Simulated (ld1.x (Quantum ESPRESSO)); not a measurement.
# Antimony: generating and testing an RRKJ potential

Task: generate the file, and judge it by its errors in other configurations, its logarithmic derivatives, its ghosts and its cutoff.

The numbers are computed with ld1.x (Quantum ESPRESSO) 7.5 (LDA (PZ), scalar-relativistic, spin-unpolarised reference atom).

### 1 Starting point

The settings as typed:

```json
{"element": "antimony (Sb, Z = 51)", "type": "norm-conserving RRKJ (Kleinman–Bylander form)", "frozen core": "[Kr] 4d10", "valence charge": "5", "reference configuration": "5s1.5 5p3.5", "partial waves": "5p (bound): rc 1.75 bohr; 5d channel at 0.45 Ry: rc 1.90 bohr; 5s (bound): rc 1.35 bohr", "local potential": "the s channel", "core correction": "Bessel-smoothed model core inside 1.40 bohr"}
```

An earlier all-electron run gives the scale for the radii.

All-electron outer shells of the reference configuration (LDA (PZ), scalar-relativistic, ld1.x):

```
shell  level (eV)  outermost node (bohr)  outermost maximum (bohr)
   4p     -102.33                   0.39                      0.76
   4d      -34.25                   0.38                      0.84
   5s      -13.50                   0.95                      1.88
   5p       -5.29                   1.04                      2.29
```

### 2 Generation

Input file Sb.in:

```
 &input
   title='Sb', zed=51., rel=1, dft='PZ', iswitch=3,
   config='[Kr] 4d10 5s1.5 5p3.5 5d-2',
   nld=3, rlderiv=2.05, eminld=-3.0, emaxld=5.0, deld=0.02
 /
 &inputp
   pseudotype=2, tm=.false., lloc=0,
   nlcc=.true., new_core_ps=.true., rcore=1.40,
   file_pseudopw='Sb.UPF', file_wfcaegen='ae.wfc', file_wfcncgen='nc.wfc', file_beta='beta', file_chi='chi'
 /
3
5P  2  1   3.50   0.00  1.75  1.75  0.0
5D  3  2  -2.00   0.45  1.90  1.90  0.0
5S  1  0   1.50   0.00  1.35  1.35  0.0
 &test
   configts(1)='5s1.5 5p3.5'
 /
```

Run with:

```sh
ld1.x < Sb.in > Sb.out
```

Output in Sb.out (without the banner and most projector matrices):

```text
     Program LD1 v.7.5
     --------------------------- All-electron run ----------------------------

     Sb
     scalar relativistic calculation

     atomic number is 51.00
     dft =PZ   lsd =0 sic =0 latt =0  beta=0.20 tr2=1.0E-14
     Exchange-correlation= PZ
                           (   1   1   0   0   0   0   0)
     mesh =1243 r(mesh) =  98.80758 a.u. xmin = -7.00 dx = 0.01250
     1 Ry =  13.60569312 eV, c = 137.03599908

     n l     nl                  e(Ry)          e(Ha)          e(eV)
     1 0     1S 1( 2.00)     -2224.9196     -1112.4598    -30271.5732
     2 0     2S 1( 2.00)      -338.6823      -169.3411     -4608.0071
     2 1     2P 1( 6.00)      -304.2368      -152.1184     -4139.3523
     3 0     3S 1( 2.00)       -66.4049       -33.2025      -903.4850
     3 1     3P 1( 6.00)       -55.1756       -27.5878      -750.7028
     4 0     4S 1( 2.00)       -10.9679        -5.4839      -149.2254
     4 1     4P 1( 6.00)        -7.5212        -3.7606      -102.3308
     3 2     3D 1(10.00)       -37.9889       -18.9945      -516.8658
     4 2     4D 1(10.00)        -2.5176        -1.2588       -34.2544
     5 0     5S 1( 1.50)        -0.9922        -0.4961       -13.4989
     5 1     5P 1( 3.50)        -0.3887        -0.1943        -5.2883

     final scf error:  7.5E-15 reached in  35 iterations

     Etot =  -12951.634533 Ry,   -6475.817266 Ha, -176215.964891 eV

     Ekin =   13542.700135 Ry,    6771.350067 Ha,  184257.822088 eV
     Encl =  -31332.781782 Ry,  -15666.390891 Ha, -426304.213610 eV
     Eh   =    5167.530823 Ry,    2583.765412 Ha,   70307.838586 eV
     Exc  =    -329.083709 Ry,    -164.541854 Ha,   -4477.411954 eV

     normalization and overlap integrals

     s(1S/1S) =  1.000000  <r> =   0.0284  <r2> =    0.0011  r(max) =   0.0184
     s(2S/2S) =  1.000000  <r> =   0.1227  <r2> =    0.0178  r(max) =   0.1034
     s(2P/2P) =  1.000000  <r> =   0.1072  <r2> =    0.0140  r(max) =   0.0826
     s(3S/3S) =  1.000000  <r> =   0.3311  <r2> =    0.1253  r(max) =   0.2991
     s(3P/3P) =  1.000000  <r> =   0.3292  <r2> =    0.1257  r(max) =   0.2954
     s(4S/4S) =  1.000000  <r> =   0.7906  <r2> =    0.7074  r(max) =   0.7266
     s(4P/4P) =  1.000000  <r> =   0.8523  <r2> =    0.8299  r(max) =   0.7639
     s(3D/3D) =  1.000000  <r> =   0.3056  <r2> =    0.1108  r(max) =   0.2449
     s(4D/4D) =  1.000000  <r> =   1.0305  <r2> =    1.2558  r(max) =   0.8442
     s(5S/5S) =  1.000000  <r> =   2.2019  <r2> =    5.5214  r(max) =   1.8789
     s(5P/5P) =  1.000000  <r> =   2.8652  <r2> =    9.5463  r(max) =   2.2949

     ------------------------ End of All-electron run ------------------------

     --------------------- Generating NC pseudopotential ---------------------

      Generating local pot.: lloc=0, matching radius rcloc =   1.3500

      Computing core charge for nlcc:

       r > 1.41 : true rho core
      Core charge pseudized with two Bessel functions
      Integrated core pseudo-charge :  19.57

      Wfc   5P  rcut= 1.765  Estimated cut-off energy=       54.16 Ry
      This function has    0 nodes for 0 < r <    1.765

      Wfc   5D  rcut= 1.903  Estimated cut-off energy=       60.22 Ry
      This function has    0 nodes for 0 < r <    1.903

     ------------------- End of pseudopotential generation -------------------

     [... the all-electron block is printed once more ...]


     Computing logarithmic derivative in   2.03795
     Computing logarithmic derivative in   2.03795
     Computing the partial wave expansion
       no projector for channel:   0
     R is outside the sphere for l=    1 j= 0.00
     R is outside the sphere for l=    2 j= 0.00

     ---------------------- Testing the pseudopotential ----------------------

     Sb
     scalar relativistic calculation

     atomic number is 51.00   valence charge is  5.00
     dft =PZ   lsd =0 sic =0 latt =0  beta=0.20 tr2=1.0E-14
     mesh =1243 r(mesh) =  98.80758 xmin = -7.00 dx = 0.01250

     n l     nl             e AE (Ry)        e PS (Ry)    De AE-PS (Ry)
     1 0     5S   1( 1.50)       -0.99215       -0.99213       -0.00002
     2 1     5P   1( 3.50)       -0.38868       -0.38868       -0.00000

     eps = 4.2E-15  iter = 19

     Etot =  -12951.634533 Ry,   -6475.817266 Ha, -176215.964891 eV
     Etotps =   -50.154926 Ry,     -25.077463 Ha,    -682.392527 eV

     Ekin =       4.204807 Ry,       2.102403 Ha,      57.209313 eV
     Encl =     -19.623858 Ry,      -9.811929 Ha,    -266.996192 eV
     Ehrt =       8.486259 Ry,       4.243129 Ha,     115.461431 eV
     Ecxc =     -42.864985 Ry,     -21.432492 Ha,    -583.207826 eV
     (Ecc =     -39.319203 Ry,     -19.659602 Ha,    -534.965010 eV)
     Epseu=      -0.357149 Ry,      -0.178574 Ha,      -4.859254 eV

     ---------------------- End of pseudopotential test ----------------------
```

Wall time 2 s (1 thread, shared host). (Generation and the later configuration tests together.)

Partial waves on a coarse radial grid (AE all-electron, PS pseudo):

| r (bohr) | 5p AE | 5p PS | 5s AE | 5s PS |
| --- | --- | --- | --- | --- |
| 0.095 | -0.0816 | 0.0048 | -0.1560 | 0.1377 |
| 0.190 | 0.1519 | 0.0185 | 0.1776 | 0.2452 |
| 0.285 | 0.1597 | 0.0392 | 0.2209 | 0.3014 |
| 0.380 | 0.0056 | 0.0640 | -0.0033 | 0.3030 |
| 0.475 | -0.1597 | 0.0902 | -0.2392 | 0.2670 |
| 0.570 | -0.2639 | 0.1152 | -0.3671 | 0.2190 |
| 0.665 | -0.2939 | 0.1380 | -0.3740 | 0.1793 |
| 0.760 | -0.2632 | 0.1588 | -0.2902 | 0.1574 |
| 0.855 | -0.1919 | 0.1788 | -0.1538 | 0.1568 |
| 0.950 | -0.0980 | 0.2005 | 0.0043 | 0.1813 |
| 1.045 | 0.0050 | 0.2263 | 0.1627 | 0.2369 |
| 1.140 | 0.1079 | 0.2583 | 0.3085 | 0.3262 |
| 1.235 | 0.2050 | 0.2975 | 0.4350 | 0.4361 |
| 1.330 | 0.2933 | 0.3433 | 0.5397 | 0.5397 |
| 1.425 | 0.3711 | 0.3937 | 0.6225 | 0.6225 |
| 1.520 | 0.4379 | 0.4457 | 0.6848 | 0.6848 |
| 1.615 | 0.4939 | 0.4955 | 0.7286 | 0.7286 |
| 1.710 | 0.5399 | 0.5399 | 0.7564 | 0.7564 |
| 1.805 | 0.5765 | 0.5765 | 0.7706 | 0.7706 |
| 1.900 | 0.6048 | 0.6048 | 0.7734 | 0.7734 |
| 1.995 | 0.6255 | 0.6255 | 0.7670 | 0.7670 |
| 2.090 | 0.6396 | 0.6396 | 0.7532 | 0.7532 |
| 2.185 | 0.6480 | 0.6480 | 0.7336 | 0.7336 |
| 2.280 | 0.6514 | 0.6514 | 0.7096 | 0.7096 |
| 2.375 | 0.6506 | 0.6506 | 0.6824 | 0.6824 |
| 2.470 | 0.6462 | 0.6462 | 0.6528 | 0.6528 |

### 3 Testing the new file in other configurations

Input file Sb.test.in:

```
 &input
   title='Sb', zed=51., rel=1, dft='PZ', iswitch=2,
   config='[Kr] 4d10 5s1.5 5p3.5 5d-2'
 /
 &test
   file_pseudo='Sb.UPF', nconf=10,
   configts(1)='5s1.5 5p3.5',
   configts(2)='5s2 5p3',
   configts(3)='5s2 5p2',
   configts(4)='5s2 5p1',
   configts(5)='5s1 5p4',
   configts(6)='5s2 5p3.3',
   configts(7)='5s1 5p3',
   configts(8)='5s2 5p0',
   configts(9)='5s1.5 5p3.5', lsdts(9)=1,
   configts(10)='5s2 5p3', lsdts(10)=1
 /
```

Run with:

```sh
ld1.x < Sb.test.in > Sb.test.out
```

Sb.test.out, the pseudopotential blocks:

```text
     ---------------------- Testing the pseudopotential ----------------------

     Sb
     scalar relativistic calculation

     atomic number is 51.00   valence charge is  5.00
     dft =PZ   lsd =0 sic =0 latt =0  beta=0.20 tr2=1.0E-14
     mesh =1243 r(mesh) =  98.80758 xmin = -7.00 dx = 0.01250

     n l     nl             e AE (Ry)        e PS (Ry)    De AE-PS (Ry)
     1 0     5S   1( 1.50)       -0.99215       -0.99213       -0.00002
     2 1     5P   1( 3.50)       -0.38868       -0.38868       -0.00000

     eps = 3.1E-15  iter = 19

     Etot =  -12951.634533 Ry,   -6475.817266 Ha, -176215.964891 eV
     Etotps =   -50.154925 Ry,     -25.077462 Ha,    -682.392511 eV

     Ekin =       4.204808 Ry,       2.102404 Ha,      57.209331 eV
     Encl =     -19.623858 Ry,      -9.811929 Ha,    -266.996192 eV
     Ehrt =       8.486258 Ry,       4.243129 Ha,     115.461429 eV
     Ecxc =     -42.864985 Ry,     -21.432492 Ha,    -583.207826 eV
     (Ecc =     -39.319203 Ry,     -19.659602 Ha,    -534.965010 eV)
     Epseu=      -0.357149 Ry,      -0.178574 Ha,      -4.859253 eV

     ---------------------- End of pseudopotential test ----------------------

     ---------------------- Testing the pseudopotential ----------------------

     Sb
     [...]
     n l     nl             e AE (Ry)        e PS (Ry)    De AE-PS (Ry)
     1 0     5S   1( 2.00)       -0.96200       -0.96100       -0.00100
     2 1     5P   1( 3.00)       -0.36739       -0.36749        0.00009

     eps = 8.4E-15  iter = 20

     Etot =  -12951.934048 Ry,   -6475.967024 Ha, -176220.040001 eV
     Etotps =   -50.454157 Ry,     -25.227079 Ha,    -686.463783 eV
     dEtot_ae =      -0.299515 Ry
     dEtot_ps =      -0.299233 Ry,   Delta E=      -0.000282 Ry

     [...]
     ---------------------- End of pseudopotential test ----------------------

     ---------------------- Testing the pseudopotential ----------------------

     Sb
     [...]
     n l     nl             e AE (Ry)        e PS (Ry)    De AE-PS (Ry)
     1 0     5S   1( 2.00)       -1.54031       -1.53960       -0.00071
     2 1     5P   1( 2.00)       -0.89919       -0.89988        0.00069

     eps = 3.7E-15  iter = 17

     Etot =  -12951.307777 Ry,   -6475.653888 Ha, -176211.519150 eV
     Etotps =   -49.827411 Ry,     -24.913705 Ha,    -677.936459 eV
     dEtot_ae =       0.326756 Ry
     dEtot_ps =       0.327514 Ry,   Delta E=      -0.000758 Ry

     [...]
     ---------------------- End of pseudopotential test ----------------------

     ---------------------- Testing the pseudopotential ----------------------

     Sb
     [...]
     n l     nl             e AE (Ry)        e PS (Ry)    De AE-PS (Ry)
     1 0     5S   1( 2.00)       -2.19172       -2.19252        0.00080
     2 1     5P   1( 1.00)       -1.50031       -1.50282        0.00251

     eps = 9.7E-17  iter = 13

     Etot =  -12950.113182 Ry,   -6475.056591 Ha, -176195.265860 eV
     Etotps =   -48.631037 Ry,     -24.315519 Ha,    -661.658971 eV
     dEtot_ae =       1.521351 Ry
     dEtot_ps =       1.523887 Ry,   Delta E=      -0.002536 Ry

     [...]
     ---------------------- End of pseudopotential test ----------------------

     ---------------------- Testing the pseudopotential ----------------------

     Sb
     [...]
     n l     nl             e AE (Ry)        e PS (Ry)    De AE-PS (Ry)
     1 0     5S   1( 1.00)       -1.02109       -1.02291        0.00182
     2 1     5P   1( 4.00)       -0.40912       -0.40918        0.00006

     eps = 4.9E-15  iter = 14

     Etot =  -12951.330682 Ry,   -6475.665341 Ha, -176211.830795 eV
     Etotps =   -49.850651 Ry,     -24.925325 Ha,    -678.252658 eV
     dEtot_ae =       0.303850 Ry
     dEtot_ps =       0.304274 Ry,   Delta E=      -0.000423 Ry

     [...]
     ---------------------- End of pseudopotential test ----------------------

     ---------------------- Testing the pseudopotential ----------------------

     Sb
     [...]
     n l     nl             e AE (Ry)        e PS (Ry)    De AE-PS (Ry)
     1 0     5S   1( 2.00)       -0.80796       -0.80701       -0.00095
     2 1     5P   1( 3.30)       -0.22600       -0.22605        0.00006

     eps = 3.8E-15  iter = 20

     Etot =  -12952.022783 Ry,   -6476.011392 Ha, -176221.247310 eV
     Etotps =   -50.542937 Ry,     -25.271468 Ha,    -687.671687 eV
     dEtot_ae =      -0.388251 Ry
     dEtot_ps =      -0.388012 Ry,   Delta E=      -0.000238 Ry

     [...]
     ---------------------- End of pseudopotential test ----------------------

     ---------------------- Testing the pseudopotential ----------------------

     Sb
     [...]
     n l     nl             e AE (Ry)        e PS (Ry)    De AE-PS (Ry)
     1 0     5S   1( 1.00)       -1.60138       -1.60469        0.00331
     2 1     5P   1( 3.00)       -0.94626       -0.94719        0.00093

     eps = 5.1E-15  iter = 12

     Etot =  -12950.659650 Ry,   -6475.329825 Ha, -176202.700943 eV
     Etotps =   -49.179066 Ry,     -24.589533 Ha,    -669.115278 eV
     dEtot_ae =       0.974882 Ry
     dEtot_ps =       0.975859 Ry,   Delta E=      -0.000976 Ry

     [...]
     ---------------------- End of pseudopotential test ----------------------

     ---------------------- Testing the pseudopotential ----------------------

     Sb
     [...]
     n l     nl             e AE (Ry)        e PS (Ry)    De AE-PS (Ry)
     1 0     5S   1( 2.00)       -2.89570       -2.89973        0.00404
     2 1     5P   1( 0.00)       -2.15062       -2.15676        0.00614  !

     eps = 4.4E-15  iter = 15

     Etot =  -12948.291508 Ry,   -6474.145754 Ha, -176170.480726 eV
     Etotps =   -46.804757 Ry,     -23.402378 Ha,    -636.811154 eV
     dEtot_ae =       3.343024 Ry
     dEtot_ps =       3.350168 Ry,   Delta E=      -0.007144 Ry

     [...]
     ---------------------- End of pseudopotential test ----------------------

     ---------------------- Testing the pseudopotential ----------------------

     Sb
     [...]
     n l     nl             e AE (Ry)        e PS (Ry)    De AE-PS (Ry)
     1 0     5S   1( 1.00)       -1.03285       -1.03281       -0.00004
     2 1     5P   1( 3.00)       -0.42799       -0.42788       -0.00011
     1 0     5S   2( 0.50)       -0.91607       -0.91726        0.00119
     2 1     5P   2( 0.50)       -0.31754       -0.31808        0.00054

     eps = 7.6E-15  iter = 14

     Etot =  -12951.715954 Ry,   -6475.857977 Ha, -176217.072690 eV
     Etotps =   -50.235865 Ry,     -25.117933 Ha,    -683.493768 eV
     dEtot_ae =      -0.081422 Ry
     dEtot_ps =      -0.080941 Ry,   Delta E=      -0.000481 Ry

     [...]
     ---------------------- End of pseudopotential test ----------------------

     ---------------------- Testing the pseudopotential ----------------------

     Sb
     [...]
     n l     nl             e AE (Ry)        e PS (Ry)    De AE-PS (Ry)
     1 0     5S   1( 1.00)       -0.99735       -0.99625       -0.00109
     2 1     5P   1( 3.00)       -0.40429       -0.40429       -0.00001
     1 0     5S   2( 1.00)       -0.88786       -0.88733       -0.00053
     2 1     5P   2( 0.00)       -0.29253       -0.29299        0.00046

     eps = 4.6E-15  iter = 19

     Etot =  -12952.014311 Ry,   -6476.007156 Ha, -176221.132047 eV
     Etotps =   -50.534127 Ry,     -25.267064 Ha,    -687.551824 eV
     dEtot_ae =      -0.379779 Ry
     dEtot_ps =      -0.379203 Ry,   Delta E=      -0.000576 Ry

     [...]
     ---------------------- End of pseudopotential test ----------------------
```

The tests as a table, with energies relative to 5s1.5 5p3.5. Spin-polarised rows fill open shells by Hund's rule and count from the unpolarised reference.

```tsv
valence configuration	charge	ΔE all-electron (eV)	error AE − PS (meV)
5s2 5p3	0	-4.075	-3.8
5s2 5p2	+1	4.446	-10
5s2 5p1	+2	20.699	-35
5s1 5p4	0	4.134	-5.8
5s2 5p3.3	-0.3	-5.282	-3.2
5s1 5p3	+1	13.264	-13
5s2 5p0	+3	45.484	-97
5s1.5 5p3.5 (spin-polarised)	0	-1.108	-6.5
5s2 5p3 (spin-polarised)	0	-5.167	-7.8
```

### 4 Logarithmic derivatives

Taken from the files of the generation run. The phase is arctan(r·u′/u) with u = r·R, unwrapped, with energies in Ry. A pole is an energy at which the radial function vanishes at the test radius. The pseudo phase is shifted by a multiple of π to meet the all-electron one at the reference energy. Levels narrower than the energy grid can be missing from the poles. The last column is the largest difference on the grid between −1 and +1 Ry.

| channel | radius (bohr) | reference (Ry) | poles AE | poles PS | window around the reference with phases within 0.05 rad (Ry) | largest difference near zero (rad) |
| --- | --- | --- | --- | --- | --- | --- |
| s | 2.04 | -0.99 | 2.74 | 0.15, 4.16 | below -0.4 | 2.967 |
| p | 2.04 | -0.39 | 4.62 | 4.99 | the whole range | 0.003 |
| d | 2.04 | 0.45 | -2.24 | none | -1.4 to 1.6 | 0.020 |

Phases (rad) along the scan:

| E (Ry) | s AE | s PS | p AE | p PS |
| --- | --- | --- | --- | --- |
| -3.00 | 1.097 | 1.079 | 1.228 | 1.226 |
| -2.52 | 0.987 | 0.966 | 1.185 | 1.183 |
| -2.04 | 0.795 | 0.772 | 1.125 | 1.124 |
| -1.56 | 0.424 | 0.406 | 1.037 | 1.036 |
| -1.08 | -0.215 | -0.216 | 0.896 | 0.896 |
| -0.60 | -0.802 | -0.821 | 0.647 | 0.647 |
| -0.12 | -1.120 | -1.228 | 0.193 | 0.193 |
| 0.36 | -1.288 | -3.309 | -0.427 | -0.425 |
| 0.84 | -1.388 | -4.355 | -0.887 | -0.884 |
| 1.32 | -1.455 | -4.487 | -1.139 | -1.135 |
| 1.80 | -1.504 | -4.558 | -1.283 | -1.278 |
| 2.28 | -1.541 | -4.606 | -1.373 | -1.367 |
| 2.76 | -1.572 | -4.642 | -1.436 | -1.428 |
| 3.24 | -1.599 | -4.670 | -1.482 | -1.472 |
| 3.72 | -1.623 | -4.694 | -1.518 | -1.507 |
| 4.20 | -1.647 | -4.714 | -1.548 | -1.535 |
| 4.68 | -1.670 | -4.732 | -1.574 | -1.558 |

### 5 Cutoff and ghost test in a Bessel basis

A separate test, outside the generator: the pseudo-atom's Hamiltonian at the reference potential is diagonalised in spherical Bessel functions j_l(qr) that vanish at 20 bohr, with q² up to the cutoff.

All-electron valence levels (Ry): 5p -0.3887, 5s -0.9921. The lowest levels of each channel (Ry) by cutoff; the last column sums, over occupied levels, occupation times the distance from the level at 400 Ry. A positive value at high cutoff is not a bound level.

| cutoff (Ry) | p #1 | p #2 | d #1 | s #1 | f #1 | Σ f·Δε (mRy) |
| --- | --- | --- | --- | --- | --- | --- |
| 8 | -0.3682 | 0.0272 | 0.0439 | -0.8344 | 0.1113 | 308.3 |
| 15 | -9.0691 | -0.3584 | 0.0409 | -0.8640 | 0.1113 | 298.5 |
| 25 | -17.4446 | -0.3794 | -0.3464 | -0.9032 | 0.1113 | 166.2 |
| 35 | -18.0582 | -0.3878 | -4.7794 | -0.9568 | 0.1113 | 55.9 |
| 50 | -22.1920 | -0.3886 | -5.4863 | -0.9796 | 0.1113 | 19.1 |
| 70 | -23.6203 | -0.3887 | -5.7141 | -0.9803 | 0.1113 | 17.8 |
| 100 | -24.1673 | -0.3887 | -5.7388 | -0.9852 | 0.1113 | 10.4 |
| 110 | -24.1744 | -0.3887 | -5.7446 | -0.9877 | 0.1113 | 6.6 |
| 120 | -24.2154 | -0.3887 | -5.7471 | -0.9895 | 0.1113 | 3.8 |
| 180 | -24.6126 | -0.3887 | -5.7521 | -0.9914 | 0.1113 | 1.1 |
| 200 | -24.6399 | -0.3887 | -5.7536 | -0.9919 | 0.1113 | 0.4 |
| 260 | -24.7295 | -0.3887 | -5.7551 | -0.9920 | 0.1113 | 0.2 |
| 400 | -24.7584 | -0.3887 | -5.7562 | -0.9921 | 0.1113 | 0.0 |

The sum stays within 10 mRy from 110 Ry and within 1 mRy from 200 Ry. The sum leaves out empty levels, which can need more. Ghost test: ghost states, bound below the all-electron valence or empty levels of the same l: p at -336.9 eV, d at -78.3 eV.

### 6 Results

| quantity | value |
| --- | --- |
| cutoffs for 10 and 1 mRy, occupied levels | 110 Ry and 200 Ry |
| bound ghosts | p at -336.85 eV, d at -78.32 eV |
| largest test error (AE − PS), unpolarised tests | -97 meV, for 5s2 5p0 |
| largest phase difference near zero energy, channels read | 2.967 rad |

What this shows: A bound ghost (p, d) makes it unfit for use: electrons can fall into a state that the atom doesn't have. The worst unpolarised test, 5s2 5p0, is off by 97 meV on 45.5 eV; by total energies transferability rates as fair. That test lies far up in energy; among those under 40 eV, nearer to bonding, the largest error is 35 meV. It counts as hard, with 110 Ry needed at the looser tolerance. The slowest occupied level is 5s: taken alone it needs 180 Ry to come within 1 mRy, against 35 Ry for 5p. Near zero energy the largest phase difference among the channels read is 2.97 rad, in the s channel. A step near π is an extra or missing state, not a misfit of shape. The pseudo curves have a pole with no partner nearby in the atom's: s at 0.15 Ry. At positive energy that is a spurious or a displaced resonance. These are tests on the free atom; a crystal test is still owed.
